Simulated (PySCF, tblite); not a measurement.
# C3H8ClGe radical: geometry, infrared bands and EPR parameters

Wanted: the infrared bands and EPR parameters of C3H8ClGe radical (`[CH2][C@](C)(Cl)[GeH3]`), by calculation.

The runs use tblite 0.8.0 and PySCF 2.14.0, with density-fitted response routines of our own; the level of theory stands in each step. All values are computed, except where a source is named. Atoms are numbered from 0 throughout.

## (1) The molecule as given

13 atoms, charge 0, multiplicity 2; geometry from: force field or distance geometry start.

Bonds of the start (Å): C0–C1 1.49, C1–C2 1.49, C1–Cl3 1.78, C1–Ge4 1.94, C0–H5 1.11, C0–H6 1.09, C2–H7 1.12, C2–H8 1.10, C2–H9 1.11, Ge4–H10 1.55, Ge4–H11 1.53, Ge4–H12 1.54.

## (2) Geometry optimisation with GFN2-xTB

Job settings and geometry (Å):

```
{"job": {"kind": "relax", "xc": "GFN2-xTB", "basis": "xTB"}, "charge": 0, "multiplicity": 2}
C     -0.333100     1.533900     0.476500
C     -0.239600     0.053700     0.394200
C     -1.223500    -0.602300    -0.512000
Cl    -0.568000    -0.538300     2.045300
Ge     1.585200    -0.433400    -0.042600
H     -1.365300     1.933400     0.475700
H      0.388500     2.098400    -0.117900
H     -1.691100    -1.481000    -0.009300
H     -1.995400     0.137200    -0.787100
H     -0.752800    -0.965600    -1.451400
H      1.935900     0.114400    -1.448400
H      2.556800     0.123100     1.006800
H      1.698000    -1.973100    -0.047500
```

Started as:

```sh
> OMP_NUM_THREADS=1 python probes_run.py task.json out
```

This one command runs all jobs of the session in turn.

What it wrote:

```text
step      E/eV     max force
  0    -458.97711    1.616
  1    -459.11561    1.087
  2    -459.19432    0.675
  3    -459.22931    0.483
  4    -459.25941    0.471
  5    -459.27322    0.365
  6    -459.28760    0.403
  7    -459.30044    0.376
  8    -459.31092    0.293
  9    -459.31796    0.234
 10    -459.32469    0.285
 11    -459.33294    0.344
 12    -459.34145    0.270
 13    -459.34868    0.230
 14    -459.35455    0.205
 15    -459.36014    0.245
 16    -459.36673    0.256
 17    -459.37387    0.195
 18    -459.38019    0.196
 19    -459.38605    0.222
 20    -459.39321    0.298
 21    -459.40294    0.288
 22    -459.41309    0.295
 23    -459.41652    0.697
 24    -459.42834    0.284
 25    -459.43522    0.241
 26    -459.45076    0.475
 27    -459.47157    0.570
 28    -459.49709    0.498
 29    -459.51073    0.498
 30    -459.52299    0.453
 31    -459.53482    0.372
 32    -459.54659    0.261
 33    -459.56482    0.345
 34    -459.57741    0.339
 35    -459.58236    0.145
 36    -459.58690    0.149
 37    -459.59268    0.152
 38    -459.59637    0.166
 39    -459.59977    0.201
 40    -459.60282    0.167
 41    -459.60562    0.161
 42    -459.60743    0.100
 43    -459.60846    0.080
 44    -459.60924    0.079
 45    -459.61036    0.107
 46    -459.61164    0.120
 47    -459.61309    0.118
 48    -459.61474    0.105
 49    -459.61706    0.135
 50    -459.62054    0.185
 51    -459.62498    0.181
 52    -459.62878    0.185
 53    -459.63105    0.124
 54    -459.63192    0.176
 55    -459.63321    0.120
 56    -459.63420    0.068
 57    -459.63523    0.038
 58    -459.63562    0.043
 59    -459.63579    0.045
 60    -459.63604    0.033
 61    -459.63633    0.035
 62    -459.63651    0.028
 63    -459.63664    0.023
 64    -459.63674    0.025
 65    -459.63690    0.037
 66    -459.63714    0.053
 67    -459.63743    0.050
 68    -459.63764    0.028
 69    -459.63776    0.021
 70    -459.63784    0.025
 71    -459.63794    0.029
 72    -459.63807    0.030
 73    -459.63821    0.033
 74    -459.63835    0.032
 75    -459.63850    0.034
 76    -459.63862    0.030
 77    -459.63870    0.030
 78    -459.63876    0.020
 79    -459.63881    0.024
 80    -459.63887    0.025
 81    -459.63893    0.023
 82    -459.63897    0.024
 83    -459.63903    0.020
 84    -459.63912    0.031
 85    -459.63921    0.033
 86    -459.63928    0.018
 87    -459.63931    0.016
 88    -459.63933    0.013
 89    -459.63936    0.020
 90    -459.63940    0.023
 91    -459.63943    0.014
 92    -459.63945    0.008
```

Hardware: 1 thread of Arm Neoverse V1, shared host.

Relaxation path: (not every step is listed)

```
step  energy from step 0 (eV)  largest force (eV/Å)
   0                   0.0000                1.6163
   1                  -0.1385                1.0868
   2                  -0.2172                0.6748
   3                  -0.2522                0.4832
   4                  -0.2823                0.4710
   5                  -0.2961                0.3654
   6                  -0.3105                0.4033
   7                  -0.3233                0.3758
   8                  -0.3338                0.2928
  15                  -0.3830                0.2445
  22                  -0.4360                0.2951
  29                  -0.5336                0.4979
  36                  -0.6098                0.1490
  43                  -0.6313                0.0805
  50                  -0.6434                0.1853
  57                  -0.6581                0.0377
  64                  -0.6596                0.0246
  71                  -0.6608                0.0292
  78                  -0.6617                0.0199
  85                  -0.6621                0.0327
  87                  -0.6622                0.0157
  88                  -0.6622                0.0130
  89                  -0.6623                0.0199
  90                  -0.6623                0.0229
  91                  -0.6623                0.0141
  92                  -0.6623                0.0077
```

Distances of close pairs at the start and the end, largest changes first:

```
   bond  before (Å)  after (Å)  change (Å)
 C1–Cl3       1.785      1.910      +0.126
 C1–Ge4       1.939      2.018      +0.080
  C0–C1       1.485      1.414      -0.072
Ge4–H12       1.544      1.495      -0.049
Ge4–H11       1.535      1.491      -0.043
Ge4–H10       1.549      1.506      -0.043
  C0–H5       1.107      1.075      -0.032
  C2–H7       1.115      1.089      -0.027
```

The final coordinates are the input of the step that follows.

## (3) Infrared spectrum with GFN2-xTB

Job settings and geometry (Å):

```
{"job": {"kind": "ir", "xc": "GFN2-xTB", "basis": "xTB"}, "charge": 0, "multiplicity": 2}
C     -0.365137     1.567836     0.217549
C     -0.265349     0.158407     0.257233
C     -1.310533    -0.600376    -0.520988
Cl    -0.353370    -0.453007     2.064823
Ge     1.614740    -0.514844    -0.035508
H     -1.160609     2.052549    -0.318360
H      0.288807     2.175749     0.816390
H     -1.184605    -1.674146    -0.393892
H     -2.312471    -0.326641    -0.194224
H     -1.208188    -0.360831    -1.579267
H      2.055081    -0.246313    -1.450626
H      2.531752     0.207545     0.892426
H      1.665495    -1.985442     0.226716
```

What it wrote:

```text
mode    cm-1     km/mol
  1     117.8      2.18
  2     160.2      0.51
  3     177.8      0.17
  4     193.9      1.71
  5     221.6     17.25
  6     253.4      2.20
  7     292.0      2.05
  8     319.0      3.83
  9     444.1     27.99
 10     501.0     44.04
 11     511.6     54.73
 12     529.9     11.43
 13     619.8     41.71
 14     743.7    392.42
 15     828.1    117.50
 16     836.3    123.75
 17     910.3      6.89
 18     979.0      8.64
 19    1044.9     27.76
 20    1130.3     16.99
 21    1271.9      8.63
 22    1397.1     14.85
 23    1403.7      6.22
 24    1470.5      6.19
 25    1483.7      1.73
 26    1932.9    193.25
 27    2040.7    398.93
 28    2092.4    368.09
 29    3001.7     19.67
 30    3014.5     14.75
 31    3018.9     13.44
 32    3103.2      4.37
 33    3144.1     20.53
```

Which atoms move in the most intense modes:

```
cm⁻¹  km/mol                         atoms
 501    44.0  H10 47 %, H11 23 %, H12 12 %
 512    54.7  H12 43 %, H11 23 %, H10 13 %
 744   392.4  H11 37 %, H12 34 %, H10 25 %
 828   117.5  H12 54 %, H10 31 %, H11 13 %
 836   123.8  H11 53 %, H10 35 %, H12 10 %
1933   193.2            H10 75 %, H12 15 %
2041   398.9  H12 62 %, H10 23 %, H11 14 %
2092   368.1            H11 76 %, H12 22 %
```

## (4) EPR parameters: B3LYP/def2-TZVP-core+pcH-1

Settings changed since step 3:

```diff
@@ -1,2 +1,2 @@
-{"job": {"kind": "ir", "xc": "GFN2-xTB", "basis": "xTB"}, "charge": 0, "multiplicity": 2}
+{"job": {"kind": "epr", "basis": "pcH-1"}, "charge": 0, "multiplicity": 2}
 C     -0.365137     1.567836     0.217549
```

Level: UKS B3LYP, def2-TZVP-core on Ge, pcH-1 on C Cl H, non-relativistic, mean-field spin-orbit, GIAO.

What it wrote:

```text
UKS, coarse grid
  cycle   1  E = -2656.25235170  |g| = 1.33e+00
  cycle   2  E = -2656.22239109  |g| = 8.72e-01
  cycle   3  E = -2656.32118744  |g| = 3.52e-01
  cycle   4  E = -2656.34262242  |g| = 3.11e-02
  cycle   5  E = -2656.34294060  |g| = 1.77e-02
  cycle   6  E = -2656.34310250  |g| = 4.68e-03
  cycle   7  E = -2656.34311595  |g| = 1.63e-03
  cycle   8  E = -2656.34311778  |g| = 7.18e-04
UKS, final grid
  cycle   1  E = -2656.34311623  |g| = 7.14e-04
  cycle   2  E = -2656.34311609  |g| = 9.11e-04
  cycle   3  E = -2656.34311649  |g| = 8.06e-05
  cycle   4  E = -2656.34311650  |g| = 4.10e-05
  cycle   5  E = -2656.34311650  |g| = 2.75e-05
E = -2656.34311650 Eh   <S^2> = 0.7560 (exact 0.7500)
g shifts (ppm)      1          2          3
  rmc          -179       -179       -179
  gc             18         11         21
  oz_so       -1388        258       3630
  total       -1549         91       3472
hyperfine (MHz)  atom isotope    a_iso     a_fc   dipolar eigenvalues
    0   13C      76.49      76.56    -72.36    -71.36    143.72
    1   13C       4.92       5.00    -11.52      2.73      8.80
    2   13C       3.95       3.95     -1.32     -0.29      1.61
    3  35Cl      50.08      48.97    -30.06    -28.49     58.55
    4  73Ge     -39.02     -39.35     -6.71      3.13      3.58
    5    1H     -51.69     -51.70    -34.69     -0.60     35.29
    6    1H     -55.94     -55.96    -33.48     -1.52     35.00
    7    1H      -0.30      -0.29     -1.65     -1.63      3.27
    8    1H      -3.30      -3.29     -2.62     -2.41      5.02
    9    1H      -2.27      -2.27     -2.81     -2.34      5.15
   10    1H      -4.18      -4.19     -2.39     -1.32      3.71
   11    1H      -1.68      -1.69     -2.15     -1.63      3.78
   12    1H      29.66      29.64     -1.57     -0.61      2.19
```

Wall time 2.8 min (1 thread of Arm Neoverse V1, shared host); peak memory 1.1 GiB.

Principal g values 2.00077, 2.00241, 2.00579; g(iso) = 2.00299, against 2.00232 for a free electron.

Mean a(iso) over the nuclei that a row names, and the largest dipolar term of the row (other rows stand at the frozen geometry):

```
       nuclei  isotope  a(iso) (MHz)  a(iso) (G, at g = 2.0023)  largest dipolar term (MHz)
           C0      13C          76.5                       27.3                       143.7
       H5, H6       1H         -53.8                      -19.2                        35.3
          Cl3     35Cl          50.1                       17.9                        58.6
          Ge4     73Ge         -39.0                      -13.9                        -6.7
H10, H11, H12       1H           7.9                        2.8                         3.8
           C1      13C           4.9                        1.8                       -11.5
           C2      13C           3.9                        1.4                         1.6
   H7, H8, H9       1H          -2.0                       -0.7                         5.1
```

Mulliken spin populations:

C0 0.94; C1 -0.08; C2 0.00; Cl3 0.14; Ge4 0.05; H5 -0.04; H6 -0.04; H7 0.00; H8 0.00; H9 0.00; H10 0.00; H11 0.00; H12 0.02

In first order the couplings over 0.8 MHz of 1H, 35Cl give 192 distinct lines over 102.6 G, if the averaged nuclei exchange fast; the same motion can average rows kept apart here too.

Orbitals, density, ELF and potential are computed afterwards from the orbital file.

ELF in a plane through or near 7 of the atoms.

Values, 10 rows by 14 columns:
```
0.00 0.00 0.00 0.00 0.00 0.00 0.00 0.00 0.00 0.00 0.00 0.00 0.00 0.00
0.00 0.00 0.00 0.00 0.00 0.00 0.02 0.07 0.01 0.00 0.00 0.00 0.00 0.00
0.00 0.00 0.00 0.01 0.00 0.02 0.97 0.99 0.56 0.08 0.03 0.00 0.00 0.00
0.00 0.00 0.60 0.99 0.83 0.01 0.69 0.95 0.57 0.83 0.51 0.02 0.00 0.00
0.00 0.07 0.92 1.00 0.90 0.31 0.56 0.77 0.83 0.08 0.01 0.00 0.00 0.00
0.00 0.01 0.08 0.33 0.50 0.53 0.83 0.54 0.93 0.80 0.98 0.78 0.01 0.00
0.00 0.00 0.12 0.95 0.98 0.75 0.08 0.35 0.72 0.73 0.95 0.68 0.01 0.00
0.00 0.00 0.12 0.97 1.00 0.82 0.01 0.92 0.99 0.47 0.04 0.01 0.00 0.00
0.00 0.00 0.00 0.02 0.07 0.02 0.00 0.04 0.24 0.02 0.00 0.00 0.00 0.00
0.00 0.00 0.00 0.00 0.00 0.00 0.00 0.00 0.00 0.00 0.00 0.00 0.00 0.00
```
The map spans 10.2 Å across and 9.9 Å up, centred on the molecule. Atoms in the plane (x, y in Å): C0 (0.7, 1.5), C1 (0.3, 0.2), C2 (1.2, -0.9), H6 (0.1, 2.3), H7 (0.8, -1.9), H8 (2.2, -0.8), H11 (-2.5, 0.9).

On the surface of density 0.002 e/bohr³ the electrostatic potential runs from -0.83 V near Cl3 to 1.08 V near H5.

The spin density lies nearest to C0 55 %; Cl3 14 %; H5, H6 about 8 % each; C1 7 % (both signs).

## (5) What came out

```
                                                                  quantity                  value
                                 strongest single infrared mode (GFN2-xTB)  2041 cm⁻¹, 399 km/mol
                                              zero-point energy (GFN2-xTB)          56.0 kcal/mol
                                                            g(iso) (B3LYP)                2.00299
                                                                      ⟨S²⟩     0.756 (exact 0.75)
                                        largest a(iso) (averaged by class)    13C on C0, 76.5 MHz
potential on the surface of density 0.002 e/bohr³, 1st and 99th percentile     -0.83 V and 1.08 V
```

Over 92 steps the energy fell by 0.662 eV; of the close pairs, C1–Cl3 changed most, 1.785 to 1.910 Å. All 33 modes are real, so the xTB geometry is a minimum. The strongest single mode, at 2041 cm⁻¹, moves mainly H12. GFN2-xTB is a fitted tight-binding method: band positions and strengths are rough. Its intensities can rank the bands wrongly. Most of the unpaired spin sits on C0 (0.94 e). The isotropic g lies 0.7 ppt above the free-electron value. The hyperfine terms hold no scalar relativity, which the heavier nuclei need. The conformer search found further structures of the same energy, which may be mirror or relabelled copies of this one.
